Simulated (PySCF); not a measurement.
# MnN₅H₁₅ (+2): ligand-field states, part 2 of 2

PySCF 2.14.0. Atoms count from 0. The steps go on from the part before.

## 5. Ligand-field states: state-averaged CASSCF (apical angle at 105°)

What the job is given:

```
{"job": {"kind": "lf", "basis": {"metal": "x2c-TZVPall", "ligand": "x2c-SVPall"}, "nevpt": true, "reuse": true}, "charge": 2, "metal": "Mn", "open_shell": "d5"}
Mn     0.000000     0.000000     0.000000
N      0.000000     0.000000     2.200000
H      0.942357     0.000000     2.590337
H     -0.471179     0.816105     2.590337
H     -0.471179    -0.816105     2.590337
N      2.125037     0.000000    -0.569402
H      2.258174     0.000000    -1.580676
H      2.624023     0.816105    -0.215305
H      2.624023    -0.816105    -0.215305
N     -2.125037     0.000000    -0.569402
H     -2.258174     0.000000    -1.580676
H     -2.624023    -0.816105    -0.215305
H     -2.624023     0.816105    -0.215305
N      0.000000     2.125037    -0.569402
H      0.000000     2.258174    -1.580676
H     -0.816105     2.624023    -0.215305
H      0.816105     2.624023    -0.215305
N     -0.000000    -2.125037    -0.569402
H     -0.000000    -2.258174    -1.580676
H      0.816105    -2.624023    -0.215305
H     -0.816105    -2.624023    -0.215305
```

Method: state-averaged CASSCF of the metal d shell, SC-NEVPT2 on the averaged canonical orbitals, state-interaction spin-orbit coupling.

What it wrote:

```text
basis functions 193, electrons 73, active (5e, 5o)
start from the orbitals of the previous structure
stage 1: DIIS on the effective Fock matrix, level shift 0.30
cycle   1  E = -1432.6228557596  dE = -1.433e+03  max|g| = 2.448e+00
cycle   2  E = -1437.3059678233  dE = -4.683e+00  max|g| = 4.930e-01
cycle   3  E = -1437.6741107219  dE = -3.681e-01  max|g| = 1.863e-01
cycle   4  E = -1437.7155687614  dE = -4.146e-02  max|g| = 7.393e-02
cycle   5  E = -1437.7291969343  dE = -1.363e-02  max|g| = 3.617e-02
cycle   6  E = -1437.7308518609  dE = -1.655e-03  max|g| = 1.888e-02
cycle   7  E = -1437.7320086381  dE = -1.157e-03  max|g| = 1.109e-02
cycle   8  E = -1437.7321857398  dE = -1.771e-04  max|g| = 6.268e-03
cycle   9  E = -1437.7322301651  dE = -4.443e-05  max|g| = 3.282e-03
cycle  10  E = -1437.7322478257  dE = -1.766e-05  max|g| = 1.619e-03
cycle  11  E = -1437.7322512993  dE = -3.474e-06  max|g| = 7.403e-04
cycle  12  E = -1437.7322522951  dE = -9.958e-07  max|g| = 3.233e-04
cycle  13  E = -1437.7322524868  dE = -1.916e-07  max|g| = 1.788e-04
cycle  14  E = -1437.7322525411  dE = -5.437e-08  max|g| = 9.881e-05
cycle  15  E = -1437.7322525562  dE = -1.511e-08  max|g| = 5.404e-05
cycle  16  E = -1437.7322525607  dE = -4.418e-09  max|g| = 4.095e-05
cycle  17  E = -1437.7322525625  dE = -1.802e-09  max|g| = 2.148e-05
cycle  18  E = -1437.7322525629  dE = -4.547e-10  max|g| = 1.694e-05
cycle  19  E = -1437.7322525632  dE = -2.474e-10  max|g| = 1.153e-05
cycle  20  E = -1437.7322525632  dE = -8.140e-11  max|g| = 8.567e-06
converged average energy = -1437.7322525632

 mult deg   label        CASSCF/cm-1   NEVPT2/cm-1
   6   1   6A'                 0.0           0.0
   4   1   4A''            22355.7       16816.2
   4   2   4G              25370.8       20454.5
   4   1   4A'             28883.0       25350.1
   4   1   4A''            29183.8       26127.0
   4   1   4A'             29183.9       26127.0
   4   1   4A''            29715.9       26888.0
   4   1   4A'             29657.1       26945.0
   4   1   4A'             29764.9       27129.6
   2   1   2A''            34990.5       28405.0
   2   1   2A'             34991.0       28405.9
   2   1   2A''            35884.5       29525.4
   4   1   4A'             35560.1       30400.1
   2   1   2A''            36283.9       30489.3
   4   1   4A''            35126.2       30619.2
   4   1   4A'             35126.2       30619.2
   2   1   2A''            37431.8       31358.5
   2   1   2A'             37339.3       31762.2
   4   1   4A''            36637.4       31768.8
   4   1   4A'             36974.7       32432.9
   4   1   4A''            37273.6       33204.7
   4   1   4A'             37273.9       33204.8
   2   2   2I              39365.6       34453.0
   2   1   2A'             40161.5       35059.1
   2   1   2A''            42440.9       35881.5
   2   1   2A'             42441.0       35881.7
   2   2   2I              41063.9       36726.8
   4   1   4A''            40831.9       38136.5
   2   1   2A'             42037.8       38839.0
   2   1   2A'             44798.8       39068.3
   2   1   2A'             42297.2       39215.7
   2   1   2A''            44387.6       39741.7
   2   1   2A''            46980.2       40595.6
   2   1   2A''            47204.1       40655.1
   2   1   2A'             47200.7       40679.9
   2   1   2A'             47283.5       41465.8
   2   1   2A'             48304.3       42557.8
   2   1   2A''            48304.3       42558.1
   2   1   2A'             49404.1       43171.3
   4   1   4A'             50113.9       43965.0
   4   1   4A''            50113.8       43965.7
   4   1   4A''            50591.1       44763.8
   2   1   2A''            51014.3       44998.7
   2   1   2A'             51881.0       45017.5
   2   1   2A''            51611.1       45739.4
   4   1   4A''            51392.8       46110.1
   2   1   2A'             52802.4       46493.1
   2   1   2A'             51414.0       46544.7
   2   1   2A'             52303.2       46894.6
   2   1   2A''            52303.0       46895.0
   2   1   2A''            52971.7       47578.2
   2   1   2A'             52971.9       47578.5
   4   1   4A'             53006.1       47923.2
   2   1   2A''            55049.2       49187.8
   2   2   2F              56186.1       49395.0
   2   1   2A''            54992.5       50023.5
   2   2   2G              55574.1       50076.6
   4   2   4F              54652.8       50267.9
   2   1   2A'             58175.5       51082.5
   2   2   2H              57633.9       52233.8

spin-orbit levels / cm-1
      0.00  x2  6A' 1.00
      0.55  x2  6A' 1.00
      1.65  x2  6A' 1.00
  16812.28  x2  4A'' 1.00
  16820.23  x2  4A'' 1.00
  20395.50  x2  4G 1.00
  20437.93  x2  4G 1.00
  20468.11  x2  4G 1.00
  20507.49  x2  4G 1.00
  25341.99  x2  4A' 0.99
  25346.16  x2  4A' 0.99
  26063.36  x2  4A' 0.50 4A'' 0.50
  26084.06  x2  4A' 0.49 4A'' 0.49
  26127.53  x2  4A'' 0.49 4A' 0.49
  26192.01  x2  4A'' 0.50 4A' 0.50
  26879.43  x2  4A'' 0.99
  26884.04  x2  4A'' 0.99
  26925.94  x2  4A' 0.99
  26946.99  x2  4A' 1.00
  27125.76  x2  4A' 1.00
  27134.27  x2  4A' 1.00
  28287.66  x2  2A'' 0.48 2A' 0.47
  28538.07  x2  2A' 0.49 2A'' 0.49
  29571.28  x2  2A'' 0.97
  30305.83  x2  4A' 0.85 4A'' 0.06 4A' 0.06
  30335.98  x2  4A' 0.77 4A' 0.11 4A'' 0.11
  30393.68  x2  4A'' 0.44 4A' 0.44 2A'' 0.12
  30521.76  x2  2A'' 0.83 4A'' 0.07 4A' 0.07
  30610.91  x2  4A'' 0.38 4A' 0.37 4A' 0.21
  30710.79  x2  4A' 0.47 4A'' 0.47 4A' 0.05
```

Wall time 13 s (1 thread of Arm Neoverse V2, shared host); peak memory 0.48 GiB.

Key values:

| quantity | value |
| --- | --- |
| spin-orbit constant ζ | 304 cm⁻¹ |

Powder susceptibility:

| T (K) | χT (cm³ K/mol) | μ(eff) |
| --- | --- | --- |
| 2 | 4.333 | 5.89 |
| 20 | 4.385 | 5.92 |
| 100 | 4.386 | 5.92 |
| 300 | 4.386 | 5.92 |

## 6. Ligand-field states: state-averaged CASSCF (apical angle at 110°)

What the job is given:

```
{"job": {"kind": "lf", "basis": {"metal": "x2c-TZVPall", "ligand": "x2c-SVPall"}, "nevpt": true, "reuse": true}, "charge": 2, "metal": "Mn", "open_shell": "d5"}
Mn     0.000000     0.000000     0.000000
N      0.000000     0.000000     2.200000
H      0.942357     0.000000     2.590337
H     -0.471179     0.816105     2.590337
H     -0.471179    -0.816105     2.590337
N      2.067324     0.000000    -0.752444
H      2.111816     0.000000    -1.771474
H      2.595273     0.816105    -0.443184
H      2.595273    -0.816105    -0.443184
N     -2.067324     0.000000    -0.752444
H     -2.111816     0.000000    -1.771474
H     -2.595273    -0.816105    -0.443184
H     -2.595273     0.816105    -0.443184
N      0.000000     2.067324    -0.752444
H      0.000000     2.111816    -1.771474
H     -0.816105     2.595273    -0.443184
H      0.816105     2.595273    -0.443184
N     -0.000000    -2.067324    -0.752444
H     -0.000000    -2.111816    -1.771474
H      0.816105    -2.595273    -0.443184
H     -0.816105    -2.595273    -0.443184
```

With the program's defaults for keys left out, this is: state-averaged CASSCF of the metal d shell, SC-NEVPT2 on the averaged canonical orbitals, state-interaction spin-orbit coupling.

What it wrote:

```text
basis functions 193, electrons 73, active (5e, 5o)
start from the orbitals of the previous structure
stage 1: DIIS on the effective Fock matrix, level shift 0.30
cycle   1  E = -1436.0027618105  dE = -1.436e+03  max|g| = 1.441e+00
cycle   2  E = -1437.5885814347  dE = -1.586e+00  max|g| = 3.268e-01
cycle   3  E = -1437.7104818595  dE = -1.219e-01  max|g| = 1.214e-01
cycle   4  E = -1437.7241007250  dE = -1.362e-02  max|g| = 4.637e-02
cycle   5  E = -1437.7275326511  dE = -3.432e-03  max|g| = 1.938e-02
cycle   6  E = -1437.7279817819  dE = -4.491e-04  max|g| = 9.067e-03
cycle   7  E = -1437.7281661739  dE = -1.844e-04  max|g| = 5.366e-03
cycle   8  E = -1437.7282074370  dE = -4.126e-05  max|g| = 3.089e-03
cycle   9  E = -1437.7282172737  dE = -9.837e-06  max|g| = 1.599e-03
cycle  10  E = -1437.7282210849  dE = -3.811e-06  max|g| = 8.020e-04
cycle  11  E = -1437.7282219823  dE = -8.974e-07  max|g| = 4.373e-04
cycle  12  E = -1437.7282222568  dE = -2.745e-07  max|g| = 3.204e-04
cycle  13  E = -1437.7282223412  dE = -8.442e-08  max|g| = 1.519e-04
cycle  14  E = -1437.7282223690  dE = -2.783e-08  max|g| = 8.740e-05
cycle  15  E = -1437.7282223755  dE = -6.456e-09  max|g| = 5.670e-05
cycle  16  E = -1437.7282223778  dE = -2.315e-09  max|g| = 4.673e-05
cycle  17  E = -1437.7282223789  dE = -1.121e-09  max|g| = 3.189e-05
cycle  18  E = -1437.7282223794  dE = -4.725e-10  max|g| = 2.144e-05
cycle  19  E = -1437.7282223796  dE = -1.949e-10  max|g| = 1.685e-05
cycle  20  E = -1437.7282223797  dE = -1.021e-10  max|g| = 1.195e-05
cycle  21  E = -1437.7282223797  dE = -4.502e-11  max|g| = 8.910e-06
converged average energy = -1437.7282223797

 mult deg   label        CASSCF/cm-1   NEVPT2/cm-1
   6   1   6A'                 0.0           0.0
   4   1   4A''            23079.2       17683.3
   4   2   4G              26478.2       21959.8
   4   1   4A'             29105.3       25730.3
   4   1   4A''            29496.9       26644.4
   4   1   4A'             29497.0       26644.6
   4   1   4A''            29742.5       26938.6
   4   1   4A'             29636.1       26943.5
   4   1   4A'             29777.2       27119.2
   2   1   2A''            36422.8       30331.5
   2   1   2A'             36423.2       30332.1
   4   1   4A'             35673.6       30542.1
   4   1   4A''            35408.4       31069.0
   4   1   4A'             35408.5       31069.2
   2   1   2A''            36961.2       31350.6
   4   1   4A''            36548.6       31735.0
   2   1   2A''            38284.2       32075.3
   4   2   4P              36698.4       32271.4
   2   1   2A''            37691.3       32418.1
   4   1   4A'             37029.2       32455.6
   2   1   2A'             37950.3       32563.9
   2   1   2A''            42499.6       35592.5
   2   1   2A'             42499.7       35593.2
   2   2   2I              40223.2       35704.1
   2   1   2A'             40661.6       35858.5
   4   1   4A''            40283.7       37605.5
   2   2   2I              41622.1       37827.5
   2   1   2A'             42186.1       39069.6
   2   1   2A'             44976.2       39214.0
   2   1   2A'             42349.2       39298.7
   2   1   2A''            44592.6       39639.0
   2   1   2A''            47253.5       40972.4
   2   1   2A'             47453.7       41691.2
   2   1   2A''            48045.2       41779.3
   2   1   2A'             48045.6       41780.0
   2   1   2A''            48665.7       42862.3
   2   1   2A'             48665.9       42862.4
   4   1   4A'             50038.0       43877.6
   4   1   4A''            50037.8       43878.4
   2   1   2A'             50219.2       44303.0
   4   1   4A''            50611.2       44742.7
   2   1   2A''            51093.4       45148.0
   4   1   4A''            51103.8       45671.4
   2   1   2A''            51589.6       45784.9
   2   1   2A'             52464.1       45831.2
   2   1   2A'             51170.1       46104.4
   2   1   2A''            51959.9       46561.0
   2   1   2A'             51960.1       46561.1
   2   1   2A'             52839.0       46647.0
   4   1   4A'             52504.1       47304.8
   2   1   2A''            53324.1       47867.6
   2   1   2A'             53324.4       47867.7
   4   2   4F              53388.4       48644.7
   2   1   2A''            54984.6       49361.3
   2   2   2G              55156.9       49637.4
   2   1   2A''            54783.3       49829.5
   2   2   2F              56597.6       50122.3
   2   1   2A'             57489.4       51286.9
   2   2   2F              57229.4       51626.2
   2   1   2A'             58229.5       52419.5

spin-orbit levels / cm-1
      0.00  x2  6A' 1.00
      0.49  x2  6A' 1.00
      1.48  x2  6A' 1.00
  17678.98  x2  4A'' 1.00
  17687.00  x2  4A'' 1.00
  21913.12  x2  4G 1.00
  21945.97  x2  4G 1.00
  21967.87  x2  4G 1.00
  21999.27  x2  4G 1.00
  25724.54  x2  4A' 0.99
  25727.84  x2  4A' 1.00
  26600.09  x2  4A'' 0.50 4A' 0.49
  26618.35  x2  4A'' 0.50 4A' 0.49
  26646.38  x2  4A' 0.50 4A'' 0.49
  26689.20  x2  4A' 0.50 4A'' 0.50
  26928.76  x2  4A' 0.91 4A'' 0.08
  26934.11  x2  4A'' 0.90 4A' 0.09
  26940.62  x2  4A'' 0.91 4A' 0.08
  26947.35  x2  4A' 0.91 4A'' 0.08
  27115.22  x2  4A' 1.00
  27123.27  x2  4A' 1.00
  30214.63  x2  2A'' 0.48 2A' 0.48
  30417.35  x2  2A' 0.48 2A'' 0.48
  30446.48  x2  4A' 0.89 4A'' 0.04 4A' 0.04
  30485.14  x2  4A' 0.89 4A' 0.04 4A'' 0.04
  30812.81  x2  4A'' 0.50 4A' 0.50
  31033.85  x2  4A'' 0.44 4A' 0.44 4A' 0.09
  31175.80  x2  4A' 0.47 4A'' 0.47 4A' 0.04
  31339.97  x2  4A' 0.47 4A'' 0.47 4A' 0.04
  31364.22  x2  2A'' 0.97
```

Run time: 13 s. Hardware: 1 thread of Arm Neoverse V2, shared host; peak memory 0.48 GiB.

Key values:

| quantity | value |
| --- | --- |
| spin-orbit constant ζ | 304 cm⁻¹ |

Powder susceptibility:

| T (K) | χT (cm³ K/mol) | μ(eff) |
| --- | --- | --- |
| 2 | 4.343 | 5.89 |
| 20 | 4.385 | 5.92 |
| 100 | 4.386 | 5.92 |
| 300 | 4.386 | 5.92 |

## 7. The runs side by side

From the NEVPT2 states (cm⁻¹; the spread is that of the fitted one-electron ligand-field levels):

| step | setting | ground state | next state | orbital spread | Racah B | ζ | μ(eff), 300 K |
| --- | --- | --- | --- | --- | --- | --- | --- |
| 2 | as given | 6A' | 4A'' at 16137 | 11364 | 900 | 305 | 5.92 |
| 3 | apical angle at 90 | 6S | 4G at 15526 | 12740 | 908 | 306 | 5.92 |
| 4 | apical angle at 95 | 6A' | 4A'' at 15696 | 12299 | 905 | 306 | 5.92 |
| 5 | apical angle at 105 | 6A' | 4A'' at 16816 | 10138 | 892 | 304 | 5.92 |
| 6 | apical angle at 110 | 6A' | 4A'' at 17683 | 9240 | 884 | 304 | 5.92 |

## 8. Outcome

This closing draws on all 2 parts.

| quantity | value |
| --- | --- |
| spin-orbit constant ζ (step 2, state-averaged CASSCF) | 305 cm⁻¹ |
| ground multiplicity, μ(eff) at 300 K (step 2, 5 donors at 2.20 Å) | 6, 5.92 μB |
| ground multiplicity, μ(eff) at 300 K (step 3, 5 donors at 2.20 Å) | 6, 5.92 μB |
| ground multiplicity, μ(eff) at 300 K (step 4, 5 donors at 2.20 Å) | 6, 5.92 μB |
| ground multiplicity, μ(eff) at 300 K (step 5, 5 donors at 2.20 Å) | 6, 5.92 μB |
| ground multiplicity, μ(eff) at 300 K (step 6, 5 donors at 2.20 Å) | 6, 5.92 μB |

What this shows: The spread of the ligand-field levels runs from 9240 cm⁻¹ (apical angle at 110) to 12740 cm⁻¹ (apical angle at 90); μ(eff) at 300 K: 5.92 μB.
